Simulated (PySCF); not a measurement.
# C3H5AlF2: core binding energies at several levels of theory, part 3 of 4

PySCF 2.14.0. Atoms count from 0. Earlier steps stand in the parts before.

### 8 Core-electron binding energies: SCAN, X2C

What the job is given:

```
{"job": {"kind": "xps", "basis": "pcX-1"}, "charge": 0, "multiplicity": 1}
C     -1.625646     0.151079     0.605605
C     -0.878985    -0.635375    -0.173248
C      0.606758    -0.532707    -0.368791
Al     1.494940     0.699155     0.838808
F      2.876272     0.264935     1.648264
F      0.942189     2.238693     1.127076
H     -2.705783     0.006599     0.690895
H     -1.197062     0.988728     1.169885
H     -1.382840    -1.436279    -0.731288
H      0.832723    -0.246266    -1.414198
H      1.078972    -1.524316    -0.248632
```

Method: delta-SCF UKS SCAN, pcX-1 on the ionised atom, pcseg-1 elsewhere, spin-free X2C.

The log of the run:

```text
ground state, core basis on atom 0 (C), 123 functions
  cycle   1  E = -559.84351907  |g| = 8.88e-01
  cycle   2  E = -559.53082178  |g| = 1.64e+00
  cycle   3  E = -559.98879824  |g| = 1.76e-01
  cycle   4  E = -559.99601201  |g| = 3.85e-02
  cycle   5  E = -559.99635445  |g| = 1.52e-02
  cycle   6  E = -559.99639771  |g| = 7.82e-03
  cycle   7  E = -559.99641391  |g| = 1.85e-03
  cycle   8  E = -559.99641426  |g| = 5.05e-04
  cycle   9  E = -559.99641329  |g| = 8.39e-05
  E(ground) = -560.02348329 Eh
hole in C 1s of atom 0
  cycle   1  E = -548.74978873  |g| = 1.50e+00
  cycle   2  E = -548.03960193  |g| = 1.80e+00
  cycle   3  E = -549.23401350  |g| = 4.24e-01
  cycle   4  E = -549.29258590  |g| = 2.22e-01
  cycle   5  E = -549.31868893  |g| = 5.27e-02
  cycle   6  E = -549.32012488  |g| = 1.72e-02
  cycle   7  E = -549.32026678  |g| = 6.51e-03
  cycle   8  E = -549.32029879  |g| = 3.24e-03
  cycle   9  E = -549.32030903  |g| = 2.31e-03
  cycle  10  E = -549.32031382  |g| = 9.47e-04
  cycle  11  E = -549.32031358  |g| = 3.01e-04
  E(ion) = -549.34668600 Eh   <S^2> = 0.7839   hole on atom = 1.000   binding energy = 290.530 eV
ground state, core basis on atom 1 (C), 123 functions
  cycle   1  E = -559.99611771  |g| = 5.99e-02
  cycle   2  E = -559.99264986  |g| = 1.27e-01
  cycle   3  E = -559.99698675  |g| = 7.68e-03
  cycle   4  E = -559.99699853  |g| = 4.93e-03
  cycle   5  E = -559.99700503  |g| = 1.20e-03
  cycle   6  E = -559.99700605  |g| = 4.25e-04
  E(ground) = -560.02397553 Eh
hole in C 1s of atom 1
  cycle   1  E = -548.73025023  |g| = 1.51e+00
  cycle   2  E = -547.93359253  |g| = 1.88e+00
  cycle   3  E = -549.17560302  |g| = 5.18e-01
  cycle   4  E = -549.25320844  |g| = 2.90e-01
  cycle   5  E = -549.29870691  |g| = 6.26e-02
  cycle   6  E = -549.30065932  |g| = 2.14e-02
  cycle   7  E = -549.30092028  |g| = 1.01e-02
  cycle   8  E = -549.30103300  |g| = 6.54e-03
  cycle   9  E = -549.30110290  |g| = 4.07e-03
  cycle  10  E = -549.30114649  |g| = 2.53e-03
  cycle  11  E = -549.30116607  |g| = 1.62e-03
  cycle  12  E = -549.30116991  |g| = 1.01e-03
  cycle  13  E = -549.30117230  |g| = 3.06e-04
  E(ion) = -549.32739810 Eh   <S^2> = 0.8209   hole on atom = 1.000   binding energy = 291.069 eV
ground state, core basis on atom 2 (C), 123 functions
  cycle   1  E = -559.99579529  |g| = 4.57e-02
  cycle   2  E = -559.99491609  |g| = 7.22e-02
  cycle   3  E = -559.99622995  |g| = 1.29e-02
  cycle   4  E = -559.99626809  |g| = 5.79e-03
  cycle   5  E = -559.99627684  |g| = 1.06e-03
  cycle   6  E = -559.99627766  |g| = 3.57e-04
  E(ground) = -560.02318455 Eh
hole in C 1s of atom 2
  cycle   1  E = -548.74337872  |g| = 1.51e+00
  cycle   2  E = -548.03997162  |g| = 1.82e+00
  cycle   3  E = -549.21651074  |g| = 4.58e-01
  cycle   4  E = -549.24854303  |g| = 3.56e-01
  cycle   5  E = -549.31236076  |g| = 5.28e-02
  cycle   6  E = -549.31353090  |g| = 2.42e-02
  cycle   7  E = -549.31378849  |g| = 8.19e-03
  cycle   8  E = -549.31381018  |g| = 4.31e-03
  cycle   9  E = -549.31382211  |g| = 1.16e-03
  cycle  10  E = -549.31382535  |g| = 7.46e-04
  cycle  11  E = -549.31382728  |g| = 5.73e-04
  cycle  12  E = -549.31382866  |g| = 5.24e-04
  cycle  13  E = -549.31383017  |g| = 3.42e-04
  E(ion) = -549.33977315 Eh   <S^2> = 0.7682   hole on atom = 1.000   binding energy = 290.710 eV
ground state, core basis on atom 3 (Al), 135 functions
  cycle   1  E = -560.07627239  |g| = 1.59e-01
  cycle   2  E = -560.07614663  |g| = 6.00e-02
  cycle   3  E = -560.07621577  |g| = 4.66e-02
  cycle   4  E = -560.07669621  |g| = 1.58e-02
  cycle   5  E = -560.07674714  |g| = 5.79e-03
  cycle   6  E = -560.07675708  |g| = 3.62e-04
  E(ground) = -560.06640587 Eh
hole in Al 1s of atom 3
  cycle   1  E = -501.45165481  |g| = 3.97e+00
  cycle   2  E = -500.54718039  |g| = 2.23e+00
  cycle   3  E = -498.19821977  |g| = 1.97e+00
  cycle   4  E = -502.05826245  |g| = 9.69e-01
  cycle   5  E = -502.40914389  |g| = 1.50e-01
  cycle   6  E = -502.41589320  |g| = 7.30e-02
  cycle   7  E = -502.41797740  |g| = 3.33e-02
  cycle   8  E = -502.41832671  |g| = 2.01e-02
  cycle   9  E = -502.41851473  |g| = 4.73e-03
  cycle  10  E = -502.41852433  |g| = 2.18e-03
  cycle  11  E = -502.41852610  |g| = 8.36e-04
  cycle  12  E = -502.41852527  |g| = 5.21e-04
  cycle  13  E = -502.41852566  |g| = 1.24e-04
  E(ion) = -502.41326106 Eh   <S^2> = 0.7518   hole on atom = 1.000   binding energy = 1568.822 eV
hole in Al 2p of atom 3
  cycle   1  E = -556.78569158  |g| = 1.06e+00
  cycle   2  E = -555.64319445  |g| = 1.32e+00
  cycle   3  E = -556.77079091  |g| = 6.34e-01
  cycle   4  E = -557.01420189  |g| = 1.52e-01
  cycle   5  E = -557.03166389  |g| = 8.48e-02
  cycle   6  E = -557.03460399  |g| = 4.09e-02
  cycle   7  E = -557.03514954  |g| = 1.70e-02
  cycle   8  E = -557.03526430  |g| = 5.82e-03
  cycle   9  E = -557.03528236  |g| = 1.88e-03
  cycle  10  E = -557.03528198  |g| = 1.04e-03
  cycle  11  E = -557.03528297  |g| = 2.07e-04
  E(ion) = -557.03292142 Eh   <S^2> = 0.7517   hole on atom = 1.004   binding energy = 82.545 eV
  2p3/2 = 82.115 eV   2p1/2 = 82.659 eV
ground state, core basis on atom 4 (F), 123 functions
  cycle   1  E = -559.99283015  |g| = 4.93e-02
  cycle   2  E = -559.99262007  |g| = 5.26e-02
  cycle   3  E = -559.99292693  |g| = 1.99e-02
  cycle   4  E = -559.99298363  |g| = 1.95e-03
  cycle   5  E = -559.99298540  |g| = 7.12e-04
  cycle   6  E = -559.99298594  |g| = 3.19e-04
  E(ground) = -560.02293811 Eh
hole in F 1s of atom 4
  cycle   1  E = -533.68426287  |g| = 2.57e+00
  cycle   2  E = -533.66615414  |g| = 2.05e+00
  cycle   3  E = -534.50879407  |g| = 3.32e-01
  cycle   4  E = -534.50563770  |g| = 3.04e-01
  cycle   5  E = -534.55006917  |g| = 5.70e-02
  cycle   6  E = -534.55134512  |g| = 2.70e-02
  cycle   7  E = -534.55172810  |g| = 8.20e-03
  cycle   8  E = -534.55175326  |g| = 3.10e-03
  cycle   9  E = -534.55175864  |g| = 9.48e-04
  cycle  10  E = -534.55175766  |g| = 2.73e-04
  E(ion) = -534.58816632 Eh   <S^2> = 0.7560   hole on atom = 1.000   binding energy = 692.115 eV
```

It took 31 s on 1 thread of Arm Neoverse V1, shared host; peak memory 0.56 GiB.

The holes in one table. −ε is the ground-state orbital energy:

| hole | stands for | environment | ΔSCF (eV; 2p as the shell's mean) | −ε (eV) | ⟨S²⟩ |
| --- | --- | --- | --- | --- | --- |
| C1s on C0 | C0 | terminal =CH2 carbon | 290.53 | 273.7 | 0.784 |
| C1s on C1 | C1 | alkene CH | 291.07 | 274.2 | 0.821 |
| C1s on C2 | C2 | allylic sp3 CH2 bonded to Al | 290.71 | 273.8 | 0.768 |
| Al1s on Al3 | Al3 | aluminium bonded to C, 2 F | 1568.82 | 1519.2 | 0.752 |
| Al2p on Al3 | Al3 | aluminium bonded to C, 2 F | 82.30 | 71.8 | 0.752 |
| F1s on F4 | F4, F5 | fluorine bonded to Al | 692.12 | 665.3 | 0.756 |

Each hole run stands for the others of its class of like atoms.

With the spin-orbit splitting: Al3 2p3/2 82.12, 2p1/2 82.66 eV. The table gives each 2p level as the mean over the whole 2p shell (two parts 2p3/2, one part 2p1/2), which differs a little from the single hole in the log.

### 9 Core-electron binding energies: SCAN, X2C

Same as in step 8 but for these lines:

```diff
@@ -1,2 +1,2 @@
-{"job": {"kind": "xps", "basis": "pcX-1"}, "charge": 0, "multiplicity": 1}
+{"job": {"kind": "xps", "basis": "def2-TZVP"}, "charge": 0, "multiplicity": 1}
 C     -1.625646     0.151079     0.605605
```

With the program's defaults for keys left out, this is: delta-SCF UKS SCAN, def2-TZVP on the ionised atom, pcseg-1 elsewhere, spin-free X2C.

The log of the run:

```text
ground state, core basis on atom 0 (C), 130 functions
  cycle   1  E = -559.86026176  |g| = 8.91e-01
  cycle   2  E = -559.54356805  |g| = 1.64e+00
  cycle   3  E = -560.00815967  |g| = 1.75e-01
  cycle   4  E = -560.01530538  |g| = 3.84e-02
  cycle   5  E = -560.01566320  |g| = 1.30e-02
  cycle   6  E = -560.01568922  |g| = 8.05e-03
  cycle   7  E = -560.01570684  |g| = 1.70e-03
  cycle   8  E = -560.01570661  |g| = 4.21e-04
  E(ground) = -560.04338081 Eh
hole in C 1s of atom 0
  cycle   1  E = -548.76775590  |g| = 1.46e+00
  cycle   2  E = -548.08949447  |g| = 1.65e+00
  cycle   3  E = -549.20266972  |g| = 4.89e-01
  cycle   4  E = -549.29702606  |g| = 2.22e-01
  cycle   5  E = -549.32334913  |g| = 5.80e-02
  cycle   6  E = -549.32511187  |g| = 2.05e-02
  cycle   7  E = -549.32531529  |g| = 6.10e-03
  cycle   8  E = -549.32535349  |g| = 3.90e-03
  cycle   9  E = -549.32536651  |g| = 2.47e-03
  cycle  10  E = -549.32537490  |g| = 1.27e-03
  cycle  11  E = -549.32537542  |g| = 4.17e-04
  E(ion) = -549.35202490 Eh   <S^2> = 0.7834   hole on atom = 1.000   binding energy = 290.927 eV
ground state, core basis on atom 1 (C), 130 functions
  cycle   1  E = -560.01574395  |g| = 3.31e-02
  cycle   2  E = -560.01472091  |g| = 6.98e-02
  cycle   3  E = -560.01603638  |g| = 5.92e-03
  cycle   4  E = -560.01604372  |g| = 2.74e-03
  cycle   5  E = -560.01604723  |g| = 6.79e-04
  cycle   6  E = -560.01604774  |g| = 3.62e-04
  E(ground) = -560.04365028 Eh
hole in C 1s of atom 1
  cycle   1  E = -548.74758216  |g| = 1.47e+00
  cycle   2  E = -547.97053836  |g| = 1.75e+00
  cycle   3  E = -549.14117735  |g| = 5.81e-01
  cycle   4  E = -549.26185642  |g| = 2.76e-01
  cycle   5  E = -549.30298511  |g| = 6.62e-02
  cycle   6  E = -549.30526240  |g| = 2.18e-02
  cycle   7  E = -549.30554310  |g| = 1.07e-02
  cycle   8  E = -549.30568266  |g| = 7.20e-03
  cycle   9  E = -549.30577578  |g| = 4.79e-03
  cycle  10  E = -549.30583238  |g| = 3.25e-03
  cycle  11  E = -549.30586453  |g| = 2.00e-03
  cycle  12  E = -549.30587217  |g| = 1.37e-03
  cycle  13  E = -549.30587519  |g| = 4.47e-04
  E(ion) = -549.33234835 Eh   <S^2> = 0.8239   hole on atom = 1.000   binding energy = 291.469 eV
ground state, core basis on atom 2 (C), 130 functions
  cycle   1  E = -560.01620078  |g| = 2.38e-02
  cycle   2  E = -560.01593635  |g| = 3.91e-02
  cycle   3  E = -560.01632891  |g| = 7.61e-03
  cycle   4  E = -560.01634391  |g| = 3.06e-03
  cycle   5  E = -560.01634671  |g| = 6.30e-04
  cycle   6  E = -560.01634600  |g| = 2.63e-04
  E(ground) = -560.04362393 Eh
hole in C 1s of atom 2
  cycle   1  E = -548.76202904  |g| = 1.47e+00
  cycle   2  E = -548.08684016  |g| = 1.68e+00
  cycle   3  E = -549.19357088  |g| = 5.07e-01
  cycle   4  E = -549.25491086  |g| = 3.52e-01
  cycle   5  E = -549.31745553  |g| = 5.07e-02
  cycle   6  E = -549.31854572  |g| = 2.59e-02
  cycle   7  E = -549.31883670  |g| = 8.81e-03
  cycle   8  E = -549.31886290  |g| = 4.27e-03
  cycle   9  E = -549.31887652  |g| = 1.35e-03
  cycle  10  E = -549.31888126  |g| = 8.53e-04
  cycle  11  E = -549.31888310  |g| = 6.63e-04
  cycle  12  E = -549.31888494  |g| = 5.93e-04
  cycle  13  E = -549.31888556  |g| = 3.93e-04
  E(ion) = -549.34490521 Eh   <S^2> = 0.7675   hole on atom = 1.000   binding energy = 291.127 eV
ground state, core basis on atom 3 (Al), 132 functions
  cycle   1  E = -560.04787414  |g| = 5.27e-02
  cycle   2  E = -560.04750097  |g| = 7.06e-02
  cycle   3  E = -560.04826851  |g| = 1.67e-02
  cycle   4  E = -560.04830954  |g| = 1.48e-03
  cycle   5  E = -560.04831138  |g| = 8.86e-04
  cycle   6  E = -560.04831216  |g| = 2.94e-04
  E(ground) = -560.03909423 Eh
hole in Al 1s of atom 3
  cycle   1  E = -501.40989787  |g| = 2.90e+00
  cycle   2  E = -500.50660674  |g| = 1.97e+00
  cycle   3  E = -499.76297380  |g| = 1.98e+00
  cycle   4  E = -502.05897823  |g| = 6.95e-01
  cycle   5  E = -502.21883884  |g| = 4.40e-01
  cycle   6  E = -502.28918724  |g| = 5.58e-02
  cycle   7  E = -502.28943890  |g| = 5.41e-02
  cycle   8  E = -502.29075163  |g| = 1.86e-02
  cycle   9  E = -502.29087979  |g| = 6.48e-03
  cycle  10  E = -502.29090021  |g| = 1.97e-03
  cycle  11  E = -502.29090287  |g| = 7.71e-04
  cycle  12  E = -502.29090364  |g| = 4.10e-04
  E(ion) = -502.28667994 Eh   <S^2> = 0.7515   hole on atom = 1.000   binding energy = 1571.523 eV
hole in Al 2p of atom 3
  cycle   1  E = -556.75680861  |g| = 1.05e+00
  cycle   2  E = -555.61713752  |g| = 1.28e+00
  cycle   3  E = -556.72694469  |g| = 6.45e-01
  cycle   4  E = -556.97875642  |g| = 1.59e-01
  cycle   5  E = -556.99858099  |g| = 8.06e-02
  cycle   6  E = -557.00171402  |g| = 3.04e-02
  cycle   7  E = -557.00197527  |g| = 1.79e-02
  cycle   8  E = -557.00209510  |g| = 5.41e-03
  cycle   9  E = -557.00211034  |g| = 1.58e-03
  cycle  10  E = -557.00211177  |g| = 7.73e-04
  cycle  11  E = -557.00211146  |g| = 2.79e-04
  E(ion) = -557.00134114 Eh   <S^2> = 0.7516   hole on atom = 1.004   binding energy = 82.661 eV
  2p3/2 = 82.234 eV   2p1/2 = 82.773 eV
ground state, core basis on atom 4 (F), 130 functions
  cycle   1  E = -560.05395512  |g| = 8.54e-02
  cycle   2  E = -560.05182496  |g| = 1.46e-01
  cycle   3  E = -560.05477828  |g| = 1.25e-02
  cycle   4  E = -560.05479566  |g| = 5.15e-03
  cycle   5  E = -560.05480077  |g| = 1.38e-03
  cycle   6  E = -560.05480168  |g| = 3.80e-04
  E(ground) = -560.08370130 Eh
hole in F 1s of atom 4
  cycle   1  E = -533.73243392  |g| = 2.46e+00
  cycle   2  E = -533.74496079  |g| = 1.81e+00
  cycle   3  E = -534.53631991  |g| = 3.70e-01
  cycle   4  E = -534.54673123  |g| = 2.99e-01
  cycle   5  E = -534.58916124  |g| = 6.24e-02
  cycle   6  E = -534.59064061  |g| = 2.97e-02
  cycle   7  E = -534.59110159  |g| = 8.16e-03
  cycle   8  E = -534.59112591  |g| = 3.30e-03
  cycle   9  E = -534.59113100  |g| = 1.01e-03
  cycle  10  E = -534.59113168  |g| = 2.81e-04
  E(ion) = -534.62710625 Eh   <S^2> = 0.7558   hole on atom = 1.000   binding energy = 692.709 eV
```

Run time: 35 s. Hardware: 1 thread of Arm Neoverse V1, shared host; peak memory 0.56 GiB.

Binding energies by hole, beside the orbital energy of the ground state; the difference holds orbital relaxation and, for a density functional, its self-interaction error:

| hole | stands for | environment | ΔSCF (eV; 2p as the shell's mean) | −ε (eV) | ⟨S²⟩ |
| --- | --- | --- | --- | --- | --- |
| C1s on C0 | C0 | terminal =CH2 carbon | 290.93 | 273.7 | 0.783 |
| C1s on C1 | C1 | alkene CH | 291.47 | 274.2 | 0.824 |
| C1s on C2 | C2 | allylic sp3 CH2 bonded to Al | 291.13 | 273.9 | 0.768 |
| Al1s on Al3 | Al3 | aluminium bonded to C, 2 F | 1571.52 | 1519.9 | 0.751 |
| Al2p on Al3 | Al3 | aluminium bonded to C, 2 F | 82.41 | 71.8 | 0.752 |
| F1s on F4 | F4, F5 | fluorine bonded to Al | 692.71 | 665.9 | 0.756 |

Each hole run stands for the others of its class of like atoms.

With the spin-orbit splitting: Al3 2p3/2 82.23, 2p1/2 82.77 eV. The table gives each 2p level as the mean over the whole 2p shell (two parts 2p3/2, one part 2p1/2), which differs a little from the single hole in the log.

(Continued in part 4 of 4.)
